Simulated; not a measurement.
**As2PdRu2Rh: a short molecular-dynamics run**

What does As2PdRu2Rh do over 20 steps of 1.5 fs at constant energy, with velocities drawn for 100 K? The cell is a defect cell of 6 atoms, taken as it stands, without a relaxation.

All numbers below are computed with an electronic-structure code (DFT PBE, plane waves, PAW, scalar-relativistic, no spin polarisation).

## (1) Starting point

The cell holds 6 atoms (As2PdRhRu2): a = 3.555 Å, b = 3.648 Å, c = 6.703 Å, α = 89.61°, β = 89.76°, γ = 90.51°.

Structure file:

```cif
data_structure
_symmetry_space_group_name_H-M 'P 1'
_symmetry_Int_Tables_number 1
_cell_length_a 3.5549
_cell_length_b 3.6480
_cell_length_c 6.7030
_cell_angle_alpha 89.608
_cell_angle_beta 89.763
_cell_angle_gamma 90.508
_cell_volume 86.92
loop_
_atom_site_label
_atom_site_type_symbol
_atom_site_fract_x
_atom_site_fract_y
_atom_site_fract_z
_atom_site_occupancy
Ru1 Ru 0.75568 0.25053 0.99192 1
Ru2 Ru 0.24956 0.75821 0.00324 1
Pd1 Pd 0.24575 0.24212 0.35800 1
Rh1 Rh 0.74470 0.77120 0.62589 1
As1 As 0.25486 0.25507 0.75555 1
As2 As 0.74944 0.77091 0.24360 1
```

## (2) Dynamics

The input, input.yaml:

```yaml
crystal:
  lattice:
    - [3.554882, -0.015965, 0.007679]
    - [-0.015965, 3.647906, 0.012856]
    - [0.01332, 0.0223, 6.70293]
  atoms:
    - { symbol: Ru, position: [0.75568, 0.250532, 0.991917] }
    - { symbol: Ru, position: [0.249564, 0.758205, 0.003243] }
    - { symbol: Pd, position: [0.245749, 0.242123, 0.357997] }
    - { symbol: Rh, position: [0.744696, 0.771201, 0.625885] }
    - { symbol: As, position: [0.254863, 0.255069, 0.755555] }
    - { symbol: As, position: [0.749441, 0.770908, 0.243599] }
kpoints:
  mp_grid: { grid: [4, 4, 2] }
magnetization:
  spin_polarized: false
scf:
  occupations: { method: fermi_dirac, width: 0.05 }
hamiltonian:
  pseudopotentials: { kind: paw, source: jth }
  xc: pbe
basis:
  ecutwfc: 420
md:
  timestep: 1.5
  n_steps: 20
  ensemble: nve
  temperature: 100.0
  initial_velocities: maxwell_boltzmann
  seed: 204532
```

Command:

```sh
$ dft run input.yaml --threads 2 --pin off --max-ram 2560MiB --backend cpu --events-out ev --progress --plain --runs-dir out
```

Standard output, cut to the lines that bear on the results:

```text
Warning: md: disabling space-group detection — thermal motion breaks the input geometry's symmetry, so no spatial operation reduces the k-mesh or symmetrises the density; time reversal is kept, so that k and −k are solved as one point where they differ and the mesh holds both, and exact [...]
Warning: basis.ecutwfc = 420 eV is below the records' recommended 2100 eV, and the density's cutoff is lower with it unless basis.ecutrho_ratio is high enough to keep the records' density cutoff: compare with a run at a higher cutoff
Warning: <dir> the checks of this Ru dataset prove no rule for summing its radial tables, as where they were carried onto another mesh than they were made on, and Gregory's rule is taken, under which a leading mesh point left out moves its sums only by what lay on the interval it spanned. [...]
Warning: <dir> the checks of this Pd dataset prove no rule for summing its radial tables, as where they were carried onto another mesh than they were made on, and Gregory's rule is taken, under which a leading mesh point left out moves its sums only by what lay on the interval it spanned. [...]
Warning: <dir> the checks of this Rh dataset prove no rule for summing its radial tables, as where they were carried onto another mesh than they were made on, and Gregory's rule is taken, under which a leading mesh point left out moves its sums only by what lay on the interval it spanned. [...]
Warning: <dir> the checks of this As dataset prove no rule for summing its radial tables, as where they were carried onto another mesh than they were made on, and Gregory's rule is taken, under which a leading mesh point left out moves its sums only by what lay on the interval it spanned. [...]
Warning: RAYON_NUM_THREADS=2 ignored (pool sized by the plan → 2); use --threads N
[...]
Pseudopotentials: kind: paw
Pseudopotential: Ru, paw, valence charge 16, recommended cutoff 1800 eV (normal), Ru.paw
Pseudopotential: Pd, paw, valence charge 18, recommended cutoff 1110 eV (normal), Pd.paw
Pseudopotential: Rh, paw, valence charge 17, recommended cutoff 2100 eV (normal), Rh.paw
Pseudopotential: As, paw, valence charge 15, recommended cutoff 1350 eV (normal), As.paw
Functional definition: PBE
[...]
Crystal: 6 atoms, lattice volume = 86.920 Å³
Basis set: ecut = 420 eV, 1693 PW (Γ), exchange–correlation on 48×50×90 points (8 copies of the dense FFT grid, shifted against one another)
Bands: 59, of which v1, the nominal top of the filled ones, is band 49 counted from 1 (48 counted from 0)
Symmetry: 1 space group operations
k-points: 20 of 32 (time reversal used)
[...]
SCF iter   1: F=—  HF=-34819.332821 eV  |F-HF|=—  |Δ(HF+E_count)|=         —  Δρ=9.24e-2  dr2=2.02e1  ethr=3.10e-3  ⟨swp⟩=8.8  Hψ=6444  notcnv=0  defer=15
[...]
md step     0: t =     0.00 fs  T =   100.0 K  F+E_penalty+E_count = -34817.51922385 eV  E_kin = 0.064630 eV  conserved = -34817.45459385 eV  (11 SCF iters)
[...]
md step     2: t =     3.00 fs  T =   151.3 K  F+E_penalty+E_count = -34817.55240809 eV  E_kin = 0.097768 eV  conserved = -34817.45464034 eV  (7 SCF iters)
[...]
md step     3: t =     4.50 fs  T =   181.7 K  F+E_penalty+E_count = -34817.57210973 eV  E_kin = 0.117443 eV  conserved = -34817.45466697 eV  (7 SCF iters)
[...]
SCF iter   5: F=—  HF=-34817.593323 eV  |F-HF|=—  |Δ(HF+E_count)|=   1.48e-6  Δρ=7.39e-6  dr2=8.35e-8  ethr=4.06e-10  ⟨swp⟩=2.0  Hψ=2049  notcnv=0
```

## (3) The log goes on

Output, continued, cut to the lines that bear on the results:

```text
SCF iter   6: F=—  HF=-34817.593323 eV  |F-HF|=—  |Δ(HF+E_count)|=   2.82e-8  Δρ=2.57e-6  dr2=1.30e-8  ethr=8.61e-11  ⟨swp⟩=2.0  Hψ=1721  notcnv=0
[...]
md step     4: t =     6.00 fs  T =   214.5 K  F+E_penalty+E_count = -34817.59332260 eV  E_kin = 0.138628 eV  conserved = -34817.45469492 eV  (7 SCF iters)
[...]
md step     8: t =    12.00 fs  T =   354.9 K  F+E_penalty+E_count = -34817.68414796 eV  E_kin = 0.229341 eV  conserved = -34817.45480692 eV  (2 SCF iters)
[...]
md step    12: t =    18.00 fs  T =   477.3 K  F+E_penalty+E_count = -34817.76338339 eV  E_kin = 0.308489 eV  conserved = -34817.45489458 eV  (2 SCF iters)
[...]
md step    16: t =    24.00 fs  T =   547.1 K  F+E_penalty+E_count = -34817.80854193 eV  E_kin = 0.353601 eV  conserved = -34817.45494123 eV  (2 SCF iters)
[...]
md step    19: t =    28.50 fs  T =   553.2 K  F+E_penalty+E_count = -34817.81245009 eV  E_kin = 0.357503 eV  conserved = -34817.45494706 eV  (2 SCF iters)
[...]
md step    20: t =    30.00 fs  T =   545.9 K  F+E_penalty+E_count = -34817.80774356 eV  E_kin = 0.352800 eV  conserved = -34817.45494315 eV  (7 SCF iters)
SCF converged after 7 iterations
Free energy (F): -34817.807744 eV
[...]
E sigma→0 (E₀):  -34817.779558 eV
Entropy (-TS):   -0.056371 eV (-9.395 meV/atom)
Fermi energy:    21.033013 eV
[...]
--- Forces (eV/Å), atoms counted from 1 ---
  atom   1  Ru     0.22512630    -0.55215475     0.06549445
  atom   2  Ru    -0.29338460     0.61231898     0.21066732
  atom   3  Pd     0.01562496     0.23400104     0.40267877
  atom   4  Rh    -0.07268200    -0.18257628     0.10490378
  atom   5  As    -0.07696974    -0.04040495     0.03335038
  atom   6  As     0.20231889    -0.07123018    -0.81711386
[...]
--- MD trajectory: 20 steps, t = 0.0 → 30.0 fs ---
  final state: T = 545.9 K   F+E_penalty+E_count = -34817.80774356 eV   E_kin = 0.352800 eV
  conserved energy: peak-to-peak 3.541e-4 eV (5.902e-5 eV/atom) over 30.0 fs
```

Run time: 45 s. Hardware: 2 threads of Arm Neoverse V2, shared host; peak memory 0.39 GiB.

## (4) Frames and traces

One step in 2; energies are changes from step 0; msd is the mean square displacement from the start, the centre of mass held:

| time (fs) | T (K) | potential energy change (meV/atom) | total energy change (meV/atom) | msd As (Å²) | msd Pd (Å²) | msd Rh (Å²) | msd Ru (Å²) |
| --- | --- | --- | --- | --- | --- | --- | --- |
| 0.0 | 100 | 0.0 | 0.00 | 0.000 | 0.000 | 0.000 | 0.000 |
| 3.0 | 151 | -5.5 | -0.01 | 0.000 | 0.000 | 0.000 | 0.000 |
| 6.0 | 214 | -12.3 | -0.02 | 0.000 | 0.000 | 0.000 | 0.000 |
| 9.0 | 284 | -19.9 | -0.03 | 0.001 | 0.000 | 0.000 | 0.000 |
| 12.0 | 355 | -27.5 | -0.04 | 0.002 | 0.000 | 0.000 | 0.000 |
| 15.0 | 421 | -34.6 | -0.04 | 0.003 | 0.001 | 0.001 | 0.001 |
| 18.0 | 477 | -40.7 | -0.05 | 0.005 | 0.001 | 0.001 | 0.001 |
| 21.0 | 520 | -45.3 | -0.05 | 0.008 | 0.001 | 0.001 | 0.001 |
| 24.0 | 547 | -48.2 | -0.06 | 0.011 | 0.002 | 0.002 | 0.001 |
| 27.0 | 556 | -49.2 | -0.06 | 0.015 | 0.003 | 0.002 | 0.002 |
| 30.0 | 546 | -48.1 | -0.06 | 0.019 | 0.004 | 0.002 | 0.002 |

time (fs), T (K) and a bar:
```
      0.0        100 
      1.5        124 ##
      3.0        151 ###
      4.5        182 #####
      6.0        214 ########
      7.5        249 ##########
      9.0        284 ############
     10.5        320 ##############
     12.0        355 #################
     13.5        389 ###################
     15.0        421 #####################
     16.5        451 #######################
     18.0        477 #########################
     19.5        501 ##########################
     21.0        520 ############################
     22.5        536 #############################
     24.0        547 #############################
     25.5        554 ##############################
     27.0        556 ##############################
     28.5        553 ##############################
     30.0        546 #############################
```

## (5) Positions and forces

Positions (Å) and forces (eV/Å):

```xyz
6
Lattice="3.555 -0.016 0.008 -0.016 3.648 0.013 0.013 0.022 6.703" Properties=species:S:1:pos:R:3:forces:R:3 pbc="T T T" time_fs=3.0 T=151 dE=-0.0332
Ru    2.694    0.926    6.657   -0.312    0.925    0.233
Ru    0.876    2.760    0.030    0.277   -0.655   -0.180
Pd    0.874    0.887    2.407    0.067    0.430    1.109
Rh    2.648    2.817    4.210   -0.006   -0.158   -0.380
As    0.912    0.944    5.065    0.043    0.169   -2.251
As    2.652    2.803    1.657   -0.069   -0.712    1.470
6
Lattice="3.555 -0.016 0.008 -0.016 3.648 0.013 0.013 0.022 6.703" Properties=species:S:1:pos:R:3:forces:R:3 pbc="T T T" time_fs=7.5 T=249 dE=-0.0964
Ru    2.691    0.930    6.657   -0.222    0.706    0.261
Ru    0.877    2.755    0.024    0.171   -0.467   -0.060
Pd    0.873    0.887    2.413    0.059    0.418    1.064
Rh    2.654    2.820    4.207   -0.018   -0.164   -0.334
As    0.913    0.946    5.054    0.012    0.128   -2.069
As    2.646    2.798    1.672   -0.002   -0.621    1.138
6
Lattice="3.555 -0.016 0.008 -0.016 3.648 0.013 0.013 0.022 6.703" Properties=species:S:1:pos:R:3:forces:R:3 pbc="T T T" time_fs=12.0 T=355 dE=-0.1649
Ru    2.687    0.936    6.657   -0.120    0.443    0.261
Ru    0.878    2.749    0.018    0.058   -0.237    0.045
Pd    0.872    0.888    2.421    0.050    0.396    0.998
Rh    2.660    2.822    4.204   -0.028   -0.169   -0.275
As    0.913    0.947    5.037   -0.021    0.080   -1.791
As    2.641    2.792    1.691    0.060   -0.513    0.762
6
Lattice="3.555 -0.016 0.008 -0.016 3.648 0.013 0.013 0.022 6.703" Properties=species:S:1:pos:R:3:forces:R:3 pbc="T T T" time_fs=15.0 T=421 dE=-0.2076
Ru    2.685    0.940    6.657   -0.050    0.256    0.245
Ru    0.880    2.746    0.014   -0.015   -0.075    0.102
Pd    0.871    0.889    2.427    0.044    0.376    0.939
Rh    2.665    2.824    4.201   -0.035   -0.172   -0.227
As    0.914    0.949    5.023   -0.041    0.049   -1.558
As    2.638    2.787    1.704    0.096   -0.435    0.498
6
Lattice="3.555 -0.016 0.008 -0.016 3.648 0.013 0.013 0.022 6.703" Properties=species:S:1:pos:R:3:forces:R:3 pbc="T T T" time_fs=18.0 T=477 dE=-0.2442
Ru    2.682    0.944    6.658    0.018    0.070    0.220
Ru    0.881    2.742    0.010   -0.085    0.087    0.148
Pd    0.870    0.891    2.433    0.038    0.353    0.867
Rh    2.669    2.825    4.199   -0.041   -0.175   -0.172
As    0.914    0.950    5.007   -0.057    0.021   -1.292
As    2.635    2.781    1.718    0.128   -0.357    0.229
6
Lattice="3.555 -0.016 0.008 -0.016 3.648 0.013 0.013 0.022 6.703" Properties=species:S:1:pos:R:3:forces:R:3 pbc="T T T" time_fs=22.5 T=536 dE=-0.2821
Ru    2.678    0.951    6.659    0.111   -0.193    0.168
Ru    0.882    2.736    0.004   -0.179    0.314    0.193
Pd    0.870    0.893    2.445    0.029    0.313    0.728
Rh    2.675    2.827    4.194   -0.052   -0.179   -0.076
As    0.914    0.952    4.981   -0.074   -0.013   -0.838
As    2.630    2.772    1.740    0.165   -0.243   -0.174
6
Lattice="3.555 -0.016 0.008 -0.016 3.648 0.013 0.013 0.022 6.703" Properties=species:S:1:pos:R:3:forces:R:3 pbc="T T T" time_fs=27.0 T=556 dE=-0.2949
Ru    2.675    0.957    6.661    0.186   -0.423    0.107
Ru    0.883    2.730   -0.001   -0.254    0.508    0.211
Pd    0.869    0.897    2.458    0.021    0.267    0.548
Rh    2.681    2.828    4.190   -0.064   -0.181    0.030
As    0.915    0.954    4.953   -0.079   -0.034   -0.330
As    2.626    2.762    1.761    0.191   -0.137   -0.567
6
Lattice="3.555 -0.016 0.008 -0.016 3.648 0.013 0.013 0.022 6.703" Properties=species:S:1:pos:R:3:forces:R:3 pbc="T T T" time_fs=30.0 T=546 dE=-0.2885
Ru    2.672    0.961    6.662    0.225   -0.552    0.065
Ru    0.884    2.727   -0.004   -0.293    0.612    0.211
Pd    0.868    0.899    2.467    0.016    0.234    0.403
Rh    2.685    2.828    4.187   -0.073   -0.183    0.105
As    0.915    0.956    4.933   -0.077   -0.040    0.033
As    2.623    2.755    1.774    0.202   -0.071   -0.817
```

## (6) What came out

| quantity | value |
| --- | --- |
| length | 20 steps of 1.5 fs |
| temperature, first and last step | 100 and 546 K |
| temperature, second half | mean 515 K, from 421 to 556 K |
| potential energy, second half | -45 meV/atom from the start |
| largest change of the total energy | 0.06 meV/atom |
| mean square displacement, second half | As 0.010, Pd 0.002, Rh 0.001, Ru 0.001 Å² |

What this shows: The temperature starts at 100 K and averages 515 K in the second half, where it ranges from 421 to 556 K; the start was no minimum (force components up to 2.3 eV/Å), and the potential energy that it sheds (45 meV/atom) turns into motion. The total energy strays from its start by at most 0.06 meV/atom, 0.1 % of the mean kinetic energy, which is good for a step of 1.5 fs. The farthest move is 0.14 Å, against a mean nearest distance of 2.4 Å at the start: no atom has changed site so far. Settings off the usual here: hamiltonian.pseudopotentials. Averages from a run of 30 fs with 6 atoms are rough. The cutoff lies under what these potentials recommend, so forces and energies are not converged in the basis. The k-mesh is coarse.
